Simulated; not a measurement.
# Lu2Au: from a guess to a relaxed structure, part 2 of 2

Aim: relax a trial structure of Lu2Au and see where it ends.

DFT PBE, scalar-relativistic, plane waves, PAW.

### Step 4. Final relaxation

The end of the coarse run is made exact in the group found at a tolerance of 0.06 Å and reduced to its primitive cell.

The input, input.yaml:

```yaml
crystal:
  lattice:
    - [0.0, 3.438235381, 3.438235381]
    - [3.438235381, 0.0, 3.438235381]
    - [3.438235381, 3.438235381, 0.0]
  atoms:
    - { symbol: Lu, position: [0.25, 0.25, 0.25] }
    - { symbol: Lu, position: [0.75, 0.75, 0.75] }
    - { symbol: Au, position: [0.0, 0.0, 0.0] }
basis:
  ecutwfc: 420
kpoints:
  mp_grid: { grid: [12, 12, 12] }
hamiltonian:
  xc: pbe
scf:
  occupations: { method: gaussian, width: 0.1 }
output:
  forces: true
  stress: true
  eigenvalues: true
relax:
  adjacent_minimum: "off"
  f_tol: 0.01
  max_steps: 80
  cell: { stress_tol: 0.05 }
```

Launch:

```
$ dft run input.yaml --threads 1 --pin off --max-ram 2048MiB --backend cpu --events-out ev --progress --plain --runs-dir out
```

Log:

```text
Warning: RAYON_NUM_THREADS=1 ignored (pool sized by the plan → 1); use --threads N
Engine: dft, aarch64-unknown-linux-gnu
Pseudopotentials: kind: paw
Pseudopotential: Lu, paw, valence charge 25, recommended cutoff 420 eV (normal), Lu.paw
Pseudopotential: Au, paw, valence charge 19, recommended cutoff 420 eV (normal), Au.paw
Functional definition: PBE
  parameter kappa = 0.804
  parameter beta = 0.06672455060314922
  exchange = pbe_x(kappa = kappa, mu = beta*pi^2/3)
  correlation = pbe_c(beta = beta)
Crystal: 3 atoms, lattice volume = 81.290 Å³
Basis set: ecut = 420 eV, 1639 PW (Γ), exchange–correlation on 72×72×72 points (8 copies of the dense FFT grid, shifted against one another)
Bands: 42, of which v1, the nominal top of the filled ones, is band 35 counted from 1 (34 counted from 0)
Symmetry: 48 space group operations
Space group: Fm-3m (ITA 225), of the structure as read, at distance tolerance 4.3e-5 Å
k-points: 72 of 1728
Non-local potential: Lu, projectors of the file, l = 0: 3, l = 1: 2, l = 2: 2, l = 3: 3
Non-local potential: Au, projectors of the file, l = 0: 3, l = 1: 2, l = 2: 2, l = 3: 1
PAW form: soft (Blöchl's): semilocal exchange-correlation on the pseudo side does not see the compensation charge
PAW one-centre angular grid: Lu, 590 points (default); XC on 64 Gauss nodes
PAW one-centre angular grid: Au, 590 points (default); XC on 64 Gauss nodes
Initial density: superposition of atomic densities (neutral atoms: chi_scale 0, normalization atom), corrected by the library's trained network
Initial wavefunctions: pseudopotential atomic-orbital guess
Functional: x = pbe(κ = 0.804, μ = 0.2195149727645171), c = pbe(β = 0.06672455060314922)
SCF iter   1: F=—  HF=-42615.568863 eV  |F-HF|=—  |Δ(HF+E_count)|=         —  Δρ=1.76e-3  dr2=5.00e-3  ethr=1.77e-3  ⟨swp⟩=5.4  Hψ=13501  notcnv=0
preconditioner: auto → LDOS  [metal: Δε(μ)=0.007 eV  Ē_g=12.026 eV  σ=0.100 eV  W_gap=0.04  n_scr=26 (ndim 8)  ℏωp=31.1 eV  f_vac=0.038  D(μ)=4.13/eV (n_scr^D=50)  β→1.0]
SCF iter   2: F=—  HF=-42615.567523 eV  |F-HF|=—  |Δ(HF+E_count)|=   1.34e-3  Δρ=1.40e-3  dr2=1.45e-3  ethr=7.24e-6  ⟨swp⟩=3.0  Hψ=6994  notcnv=0  defer=4
SCF iter   3: F=—  HF=-42615.567226 eV  |F-HF|=—  |Δ(HF+E_count)|=   2.97e-4  Δρ=4.44e-4  dr2=1.87e-4  ethr=2.10e-6  ⟨swp⟩=2.7  Hψ=6317  notcnv=0  defer=4
SCF iter   4: F=—  HF=-42615.567228 eV  |F-HF|=—  |Δ(HF+E_count)|=   1.30e-6  Δρ=3.12e-4  dr2=1.16e-4  ethr=2.72e-7  ⟨swp⟩=3.2  Hψ=6560  notcnv=0  defer=4
SCF iter   5: F=—  HF=-42615.567180 eV  |F-HF|=—  |Δ(HF+E_count)|=   4.81e-5  Δρ=1.00e-4  dr2=6.58e-6  ethr=1.68e-7  ⟨swp⟩=2.6  Hψ=6304  notcnv=0  defer=4
SCF iter   6: F=—  HF=-42615.567181 eV  |F-HF|=—  |Δ(HF+E_count)|=   1.49e-6  Δρ=3.16e-5  dr2=5.80e-7  ethr=9.54e-9  ⟨swp⟩=2.1  Hψ=5181  notcnv=0  defer=4
SCF iter   7: F=-42615.567182 eV  HF=-42615.567182 eV  |F-HF|=1.48e-8  |Δ(HF+E_count)|=   5.33e-7  Δρ=5.71e-6  dr2=2.47e-8  ethr=1.45e-10  ⟨swp⟩=12.2  Hψ=20051  notcnv=0
SCF 1 converged in 7 iterations: F = -42615.567182 eV  dr2 = 2.47e-8
relax step   1: F+E_penalty+E_count = -42615.56718165 eV  Δ(F+E_penalty+E_count) = +0.000e0 eV  max|allowed force component| = 1.234e-17 eV/Å  Δτ_max = 0.0000 Å  P = +0.389 GPa  Ω = 81.290 Å³  (7 SCF iters, dr2 threshold 1.00e-7 eV, accepted)
Crystal: 3 atoms, lattice volume = 82.124 Å³
Initial density: handed on by an earlier stage of this run
Initial wavefunctions: those handed on with the density
iter 1 solved again at ethr=8.63e-6 eV; its pass at ethr=3.10e-3 eV (dr2=5.96e-3 eV) is discarded
SCF iter   1: F=—  HF=-42615.568767 eV  |F-HF|=—  |Δ(HF+E_count)|=         —  Δρ=2.00e-3  dr2=7.07e-3  ethr=8.63e-6  ⟨swp⟩=2.4  Hψ=14385  notcnv=0
preconditioner: auto → LDOS  [metal: Δε(μ)=0.010 eV  Ē_g=12.010 eV  σ=0.100 eV  W_gap=0.06  n_scr=26 (ndim 8)  ℏωp=30.9 eV  f_vac=0.043  D(μ)=4.17/eV (n_scr^D=50)  β→1.0]
SCF iter   2: F=—  HF=-42615.567875 eV  |F-HF|=—  |Δ(HF+E_count)|=   8.92e-4  Δρ=2.15e-3  dr2=3.84e-3  ethr=8.63e-6  ⟨swp⟩=2.0  Hψ=5448  notcnv=0
SCF iter   3: F=—  HF=-42615.567109 eV  |F-HF|=—  |Δ(HF+E_count)|=   7.66e-4  Δρ=3.11e-4  dr2=1.27e-4  ethr=5.56e-6  ⟨swp⟩=2.0  Hψ=5343  notcnv=0
SCF iter   4: F=—  HF=-42615.567100 eV  |F-HF|=—  |Δ(HF+E_count)|=   8.99e-6  Δρ=1.31e-4  dr2=1.73e-5  ethr=1.84e-7  ⟨swp⟩=2.4  Hψ=5724  notcnv=0
SCF iter   5: F=—  HF=-42615.567108 eV  |F-HF|=—  |Δ(HF+E_count)|=   8.22e-6  Δρ=1.01e-4  dr2=5.68e-6  ethr=2.50e-8  ⟨swp⟩=3.0  Hψ=6924  notcnv=0
SCF iter   6: F=-42615.567100 eV  HF=-42615.567099 eV  |F-HF|=1.94e-7  |Δ(HF+E_count)|=   8.55e-6  Δρ=2.15e-5  dr2=2.93e-7  ethr=4.35e-10  ⟨swp⟩=8.1  Hψ=23630  notcnv=0
SCF 2 converged in 6 iterations: F = -42615.567100 eV  dr2 = 2.93e-7
relax step   2: F+E_penalty+E_count = -42615.56709957 eV  Δ(F+E_penalty+E_count) = +8.208e-5 eV  max|allowed force component| = 9.252e-17 eV/Å  Δτ_max = 0.0000 Å  P = -0.317 GPa  Ω = 82.124 Å³  energy of the carried Pulay correction = -2.510e-4 eV  (6 SCF iters, dr2 threshold 3.00e-7 eV, accepted)
Crystal: 3 atoms, lattice volume = 81.747 Å³
iter 1 solved again at ethr=1.79e-6 eV; its pass at ethr=3.10e-3 eV (dr2=1.24e-3 eV) is discarded
SCF iter   1: F=—  HF=-42615.567924 eV  |F-HF|=—  |Δ(HF+E_count)|=         —  Δρ=9.09e-4  dr2=1.44e-3  ethr=1.79e-6  ⟨swp⟩=2.4  Hψ=13809  notcnv=0
preconditioner: auto → LDOS  [metal: Δε(μ)=0.005 eV  Ē_g=12.018 eV  σ=0.100 eV  W_gap=0.03  n_scr=26 (ndim 8)  ℏωp=31.0 eV  f_vac=0.041  D(μ)=4.15/eV (n_scr^D=50)  β→1.0]
SCF iter   2: F=—  HF=-42615.567743 eV  |F-HF|=—  |Δ(HF+E_count)|=   1.81e-4  Δρ=9.46e-4  dr2=7.32e-4  ethr=1.79e-6  ⟨swp⟩=2.0  Hψ=5448  notcnv=0
SCF iter   3: F=—  HF=-42615.567598 eV  |F-HF|=—  |Δ(HF+E_count)|=   1.45e-4  Δρ=1.37e-4  dr2=2.64e-5  ethr=1.06e-6  ⟨swp⟩=2.0  Hψ=5364  notcnv=0
SCF iter   4: F=—  HF=-42615.567591 eV  |F-HF|=—  |Δ(HF+E_count)|=   6.93e-6  Δρ=5.46e-5  dr2=3.23e-6  ethr=3.83e-8  ⟨swp⟩=2.2  Hψ=5611  notcnv=0
SCF iter   5: F=—  HF=-42615.567592 eV  |F-HF|=—  |Δ(HF+E_count)|=   9.05e-7  Δρ=3.16e-5  dr2=5.76e-7  ethr=4.69e-9  ⟨swp⟩=3.4  Hψ=7081  notcnv=0
SCF iter   6: F=-42615.567591 eV  HF=-42615.567591 eV  |F-HF|=2.92e-8  |Δ(HF+E_count)|=   8.29e-7  Δρ=9.46e-6  dr2=5.62e-8  ethr=3.65e-10  ⟨swp⟩=9.0  Hψ=18945  notcnv=0
SCF 3 converged in 6 iterations: F = -42615.567591 eV  dr2 = 5.62e-8
relax step   3: F+E_penalty+E_count = -42615.56759132 eV  Δ(F+E_penalty+E_count) = -4.918e-4 eV  max|allowed force component| = 5.551e-17 eV/Å  Δτ_max = 0.0000 Å  P = -0.003 GPa  Ω = 81.747 Å³  energy of the carried Pulay correction = -1.379e-4 eV  (6 SCF iters, dr2 threshold 2.52e-7 eV, accepted)
Initial wavefunctions: pseudopotential atomic-orbital guess (no wavefunctions were taken with the density)
iter 1 solved again at ethr=1.79e-8 eV; its pass at ethr=3.10e-3 eV (dr2=1.24e-5 eV) is discarded
SCF iter   1: F=—  HF=-42615.567737 eV  |F-HF|=—  |Δ(HF+E_count)|=         —  Δρ=1.26e-5  dr2=7.01e-8  ethr=1.79e-8  ⟨swp⟩=5.0  Hψ=26664  notcnv=0
preconditioner: auto → LDOS  [metal: Δε(μ)=0.006 eV  Ē_g=12.017 eV  σ=0.100 eV  W_gap=0.03  n_scr=26 (ndim 8)  ℏωp=31.0 eV  f_vac=0.042  D(μ)=4.15/eV (n_scr^D=50)  β→1.0]
SCF iter   2: F=—  HF=-42615.567740 eV  |F-HF|=—  |Δ(HF+E_count)|=   2.61e-6  Δρ=4.30e-6  dr2=1.60e-8  ethr=1.02e-10  ⟨swp⟩=3.3  Hψ=7950  notcnv=0
SCF iter   3: F=—  HF=-42615.567740 eV  |F-HF|=—  |Δ(HF+E_count)|=   3.53e-9  Δρ=5.01e-6  dr2=1.76e-8  ethr=2.32e-11  ⟨swp⟩=3.0  Hψ=6905  notcnv=0
SCF iter   4: F=—  HF=-42615.567740 eV  |F-HF|=—  |Δ(HF+E_count)|=   1.48e-8  Δρ=1.48e-6  dr2=3.46e-9  ethr=2.32e-11  ⟨swp⟩=3.2  Hψ=6321  notcnv=0
SCF iter   5: F=—  HF=-42615.567740 eV  |F-HF|=—  |Δ(HF+E_count)|=  1.16e-10  Δρ=9.60e-7  dr2=7.43e-10  ethr=5.01e-12  ⟨swp⟩=2.0  Hψ=5480  notcnv=0
SCF iter   6: F=—  HF=-42615.567740 eV  |F-HF|=—  |Δ(HF+E_count)|=  1.46e-10  Δρ=2.43e-7  dr2=5.55e-11  ethr=1.08e-12  ⟨swp⟩=2.1  Hψ=5275  notcnv=0
SCF iter   7: F=-42615.567740 eV  HF=-42615.567740 eV  |F-HF|=1.46e-11  |Δ(HF+E_count)|=  4.37e-11  Δρ=5.06e-8  dr2=1.73e-12  ethr=1.00e-12  ⟨swp⟩=9.1  Hψ=21545  notcnv=0
SCF 4 converged in 7 iterations: F = -42615.567740 eV  dr2 = 1.73e-12
relax step   4: F+E_penalty+E_count = -42615.56773989 eV  Δ(F+E_penalty+E_count) = -1.486e-4 eV  max|allowed force component| = 6.939e-17 eV/Å  Δτ_max = 0.0000 Å  P = -0.002 GPa  Ω = 81.747 Å³  stress off target by 2.05e-3 GPa  SCF on the basis re-selected at this cell (its energy is not comparable with the rows above)  (7 SCF iters)
basis re-selected at this cell: Δ(F+E_penalty+E_count) = -1.486e-4 eV, ΔP = +0.001 GPa vs the last step (what re-selecting the basis moved, of the pressure what is left beyond the Pulay correction that the steps carried, after the strain that the cell walked since its last selection, with what the two solves' SCF thresholds leave and, on support functions, any second-order correction that the steps lacked; it is no measure of the basis error at this ecutwfc). This SCF's stress stands 2.05e-3 GPa from its target on what of the cell is left free (relax.cell.stress_tol is 5.00e-2 GPa) and its largest allowed force component is 6.94e-17 eV/Å (relax.f_tol is 1.00e-2 eV/Å): within both
SCF converged after 7 iterations
Free energy (F): -42615.567740 eV
Harris-Foulkes:  -42615.567740 eV  (|F-HF|=1.46e-11)
Internal energy: -42615.546988 eV  (E = F + TS)
E sigma→0 (E₀):  -42615.557364 eV
Entropy (-TS):   -0.020751 eV (-6.917 meV/atom)
Fermi energy:    14.163796 eV
--- Per-component energies (eV) ---
  E_band       = -361.814275
  E_kinetic    = 1436.504260
  E_local      = -16269.617101  (includes V_loc(G=0)·N_el)
  E_nonlocal   = 1222.913624
  E_hartree    = 6846.586463
  E_xc         = -664.457485
  E_vxc        = -791.901013  (∫ρ·V_xc dr)
  E_paw        = -24452.489316  (= ΣΔE_a)
  E_vpaw       = 347.111545  (= ΣTr[D̂ρ^β])
  E_aug_tail   = 0.001434  (compensation charges beyond the density's cutoff)
  E_ewald      = -10734.988866
  E_smearing   = -0.020751  (= −TS)
  E_closure    = 0.000000  (closes the sum)
  Σ components = -42615.567740   (vs F -42615.567740, Δ=0.00e0)
--- Forces (eV/Å), atoms counted from 1 ---
  atom   1  Lu     0.00000000    -0.00000000     0.00000000
  atom   2  Lu    -0.00000000     0.00000000    -0.00000000
  atom   3  Au     0.00000000    -0.00000000     0.00000000
  max |Σ_I F_I| component: 1.16e-17 eV/Å
--- Stress (GPa, compression-positive) ---
       -0.002051       0.000000       0.000000
       -0.000000      -0.002051      -0.000000
        0.000000      -0.000000      -0.002051
  P = ⅓ Tr σ = -0.0021 GPa (-0.021 kbar)
--- Band table (eV; the first three rows and the last of 72) ---
  k-point 0: bands = ["-92.4944", "-43.8615", "-43.8615", "-43.8615", "-42.5604", "-42.5302", "-13.3305", "-13.3305", "-13.3305", "-13.1161", "-13.1161", "-13.1161", "6.8906", "8.7039", "8.7039", "8.7039", "8.7100", "8.7100", "8.7100", "8.7188", "8.7213", "8.7213", "8.7213", "8.7463", "8.7466", "8.7466", "8.7466", "8.9279", "8.9279", "9.0090", "9.0090", "9.0090", "13.1522", "13.1522", "13.1522", "14.9180", "14.9180", "17.5955", "19.2150", "19.2150", "19.2150", "20.6984"]
  k-point 1: bands = ["-92.4944", "-43.8616", "-43.8615", "-43.8615", "-42.5597", "-42.5307", "-13.3270", "-13.3270", "-13.3270", "-13.1212", "-13.1200", "-13.1200", "6.9738", "8.6953", "8.6953", "8.7023", "8.7043", "8.7043", "8.7066", "8.7106", "8.7190", "8.7190", "8.7208", "8.7362", "8.7450", "8.7450", "8.7460", "8.9483", "8.9483", "9.0121", "9.0121", "9.0178", "13.0306", "13.2061", "13.2061", "14.9378", "14.9378", "17.8539", "18.8774", "19.0465", "19.0465", "19.9790"]
  k-point 2: bands = ["-92.4944", "-43.8619", "-43.8615", "-43.8615", "-42.5579", "-42.5321", "-13.3171", "-13.3167", "-13.3167", "-13.1354", "-13.1311", "-13.1311", "7.2140", "8.6431", "8.6628", "8.6628", "8.7051", "8.7051", "8.7064", "8.7125", "8.7160", "8.7160", "8.7266", "8.7309", "8.7402", "8.7402", "8.7442", "8.9776", "8.9776", "9.0369", "9.0369", "9.0394", "12.7176", "13.3596", "13.3596", "15.0046", "15.0046", "18.0986", "18.5481", "18.5966", "18.5966", "19.0560"]
  k-point 71: bands = ["-92.4944", "-43.8627", "-43.8627", "-43.8616", "-42.5439", "-42.5439", "-13.3805", "-13.3708", "-13.2270", "-13.2270", "-13.0853", "-13.0811", "8.4391", "8.4391", "8.5713", "8.5789", "8.6128", "8.6486", "8.6936", "8.7109", "8.7109", "8.7351", "8.7351", "8.7369", "8.7518", "8.7548", "8.9683", "8.9683", "9.0478", "9.1460", "9.3363", "9.6187", "12.2092", "12.2092", "13.8747", "15.1541", "15.3349", "15.3349", "16.8466", "17.3341", "17.3341", "18.0964"]
--- Relaxed structure (3 steps of the walk, 3 accepted, 1 SCFs on fresh bases) ---
  F+E_penalty+E_count = -42615.56773989 eV   max|allowed force component| = 6.939e-17 eV/Å   (the final SCF, on the basis selected at the relaxed cell)
  cell:  # Å, volume = 81.7472 Å³
    - [-1.019074406579118e-34, 3.4446701479336217, 3.4446701479336217]
    - [3.4446701479336217, 2.0699948883638337e-35, 3.4446701479336217]
    - [3.4446701479336217, 3.4446701479336217, -4.4584505287836425e-35]
  atoms:
    - { symbol: Lu, position: [0.25000000000000006, 0.25000000000000006, 0.25000000000000006] }
    - { symbol: Lu, position: [0.7500000000000001, 0.7500000000000001, 0.7500000000000001] }
    - { symbol: Au, position: [2.0886521858086107e-34, -1.7876684346700866e-34, -1.2581509791129741e-34] }
```

Wall time 73 s (1 thread of Arm Neoverse V1, shared host); peak memory 0.49 GiB.

Relaxation path:

| step | energy from step 1 (eV/cell) | largest force component (eV/Å) | pressure (GPa) | volume (Å³) |
| --- | --- | --- | --- | --- |
| 1 | 0.0000 | 0.0000 | 0.39 | 81.29 |
| 2 | 0.0001 | 0.0000 | -0.32 | 82.12 |
| 3 | -0.0004 | 0.0000 | 0.00 | 81.75 |
| 4 | -0.0006 | 0.0000 | 0.00 | 81.75 |

Step 1 is the start. Step 4 repeats the geometry before it on a plane-wave basis chosen anew for that cell, so its energy need not be comparable with the rows above.

Lengths and angles in the start's conventional setting:

|  | before | after | change |
| --- | --- | --- | --- |
| a (Å) | 6.876 | 6.889 | +0.2 % |
| b (Å) | 6.876 | 6.889 | +0.2 % |
| c (Å) | 6.876 | 6.889 | +0.2 % |
| volume (Å³/atom) | 27.10 | 27.25 | +0.6 % |
| shortest distance (Å) | 2.978 | 2.983 | +0.2 % |
| space group (0.01 Å) | Fm-3m | Fm-3m | same |

The run keeps the 48 symmetry operations of the start, so it could not have lowered the symmetry.

### Step 5. Changing settings: dispersion d3bjatm, eigensolver.kind davidson, dr2_threshold 1.0e-09

input.yaml: that of step 4 with these lines changed.

```diff
@@ -15,8 +15,11 @@
   xc: pbe
+  dispersion: d3bjatm
 scf:
   occupations: { method: gaussian, width: 0.1 }
+  eigensolver: { kind: davidson }
+  convergence: { dr2_threshold: 1.0e-09 }
 output:
   forces: true
+  eigenvalues: true
   stress: true
-  eigenvalues: true
 relax:
```

Launch:

```
$ dft run input.yaml --threads 1 --pin off --max-ram 2048MiB --backend cpu --events-out ev --progress --plain --runs-dir out
```

Log (excerpt; [...] marks lines left out):

```text
Warning: relax.cell: scf.convergence.dr2_threshold = 1e-9 eV is looser than the 3e-10 eV advised for a relaxation that steers and ends on the stress (1e-10 eV for each atom of the cell: 3). What an SCF threshold leaves in a stress goes as its square root, and in the free energy as the [...]
Warning: RAYON_NUM_THREADS=1 ignored (pool sized by the plan → 1); use --threads N
[...]
Pseudopotentials: kind: paw
Pseudopotential: Lu, paw, valence charge 25, recommended cutoff 420 eV (normal), Lu.paw
Pseudopotential: Au, paw, valence charge 19, recommended cutoff 420 eV (normal), Au.paw
Functional definition: PBE
[...]
Crystal: 3 atoms, lattice volume = 81.290 Å³
Basis set: ecut = 420 eV, 1639 PW (Γ), exchange–correlation on 72×72×72 points (8 copies of the dense FFT grid, shifted against one another)
Bands: 42, of which v1, the nominal top of the filled ones, is band 35 counted from 1 (34 counted from 0)
Symmetry: 48 space group operations
Space group: Fm-3m (ITA 225), of the structure as read, at distance tolerance 4.3e-5 Å
k-points: 72 of 1728
[...]
Fermi energy:    14.671495 eV
[...]
--- Forces (eV/Å), atoms counted from 1 ---
  atom   1  Lu    -0.00000000    -0.00000000    -0.00000000
  atom   2  Lu     0.00000000    -0.00000000     0.00000000
  atom   3  Au    -0.00000000     0.00000000    -0.00000000
[...]
--- Stress (GPa, compression-positive) ---
       -0.006405      -0.000000       0.000000
        0.000000      -0.006405      -0.000000
        0.000000      -0.000000      -0.006405
  P = ⅓ Tr σ = -0.0064 GPa (-0.064 kbar)
--- Band table (eV; the first three rows and the last of 72) ---
[...]
--- Relaxed structure (4 steps of the walk, 4 accepted, 1 SCFs on fresh bases) ---
  F+E_penalty+E_count = -42616.65072621 eV   max|allowed force component| = 4.934e-17 eV/Å   (the final SCF, on the basis selected at the relaxed cell)
  cell:  # Å, volume = 79.3474 Å³
    - [-7.865980575782567e-34, 3.4106265008403525, 3.4106265008403525]
    - [3.4106265008403525, -7.165366921259406e-36, 3.4106265008403525]
    - [3.4106265008403525, 3.4106265008403525, -1.1504394668022074e-33]
  atoms:
    - { symbol: Lu, position: [0.25, 0.25, 0.25] }
    - { symbol: Lu, position: [0.75, 0.75, 0.75] }
    - { symbol: Au, position: [-3.703279275670258e-34, 7.275212451540366e-34, 1.5296563135911202e-34] }
```

Run time: 2.1 min. Hardware: 1 thread of Arm Neoverse V1, shared host; peak memory 0.47 GiB.

```tsv
run	ending	energy change	pressure (GPa)	gap (eV)	force (eV/Å)	cycles	time
step 4	converged	0	0.0	0.00	0.00	-	73 s
variant	converged	-361.0 meV/atom (offset of the dispersion model)	0.0	0.00	0.00	-	2.1 min
```

Changing the dispersion term, solver and convergence setting moves the energy by -361.0 meV/atom, and the final volume goes from 81.75 to 79.35 Å³. The dispersion term adds attraction between atoms. Cost: 2.1 min against 73 s.

### Step 6. Summary of results

This closing draws on all 2 parts. Changes of volume or cell count from the first structure of part 1.

| quantity | value |
| --- | --- |
| symmetry at the end (tolerance 0.05 Å) | space group Fm-3m (No. 225) |
| conventional cell | a = 6.889 Å, b = 6.889 Å, c = 6.889 Å, α = 90.00°, β = 90.00°, γ = 90.00° |
| volume | 27.25 Å³/atom |
| energy over the elements | -0.46 eV/atom |
| gap on the mesh | none (metal) |

**Reading.** The space group Fm-3m (No. 225) is kept, and the volume per atom grows by 6.7 % from the first guess. It lies below the elements, which doesn't yet make it stable: competing phases were not computed in this session. No finished test with a distortion of lower symmetry is shown, so the end may be a saddle point. Spin-orbit coupling is left out for Au, Lu.
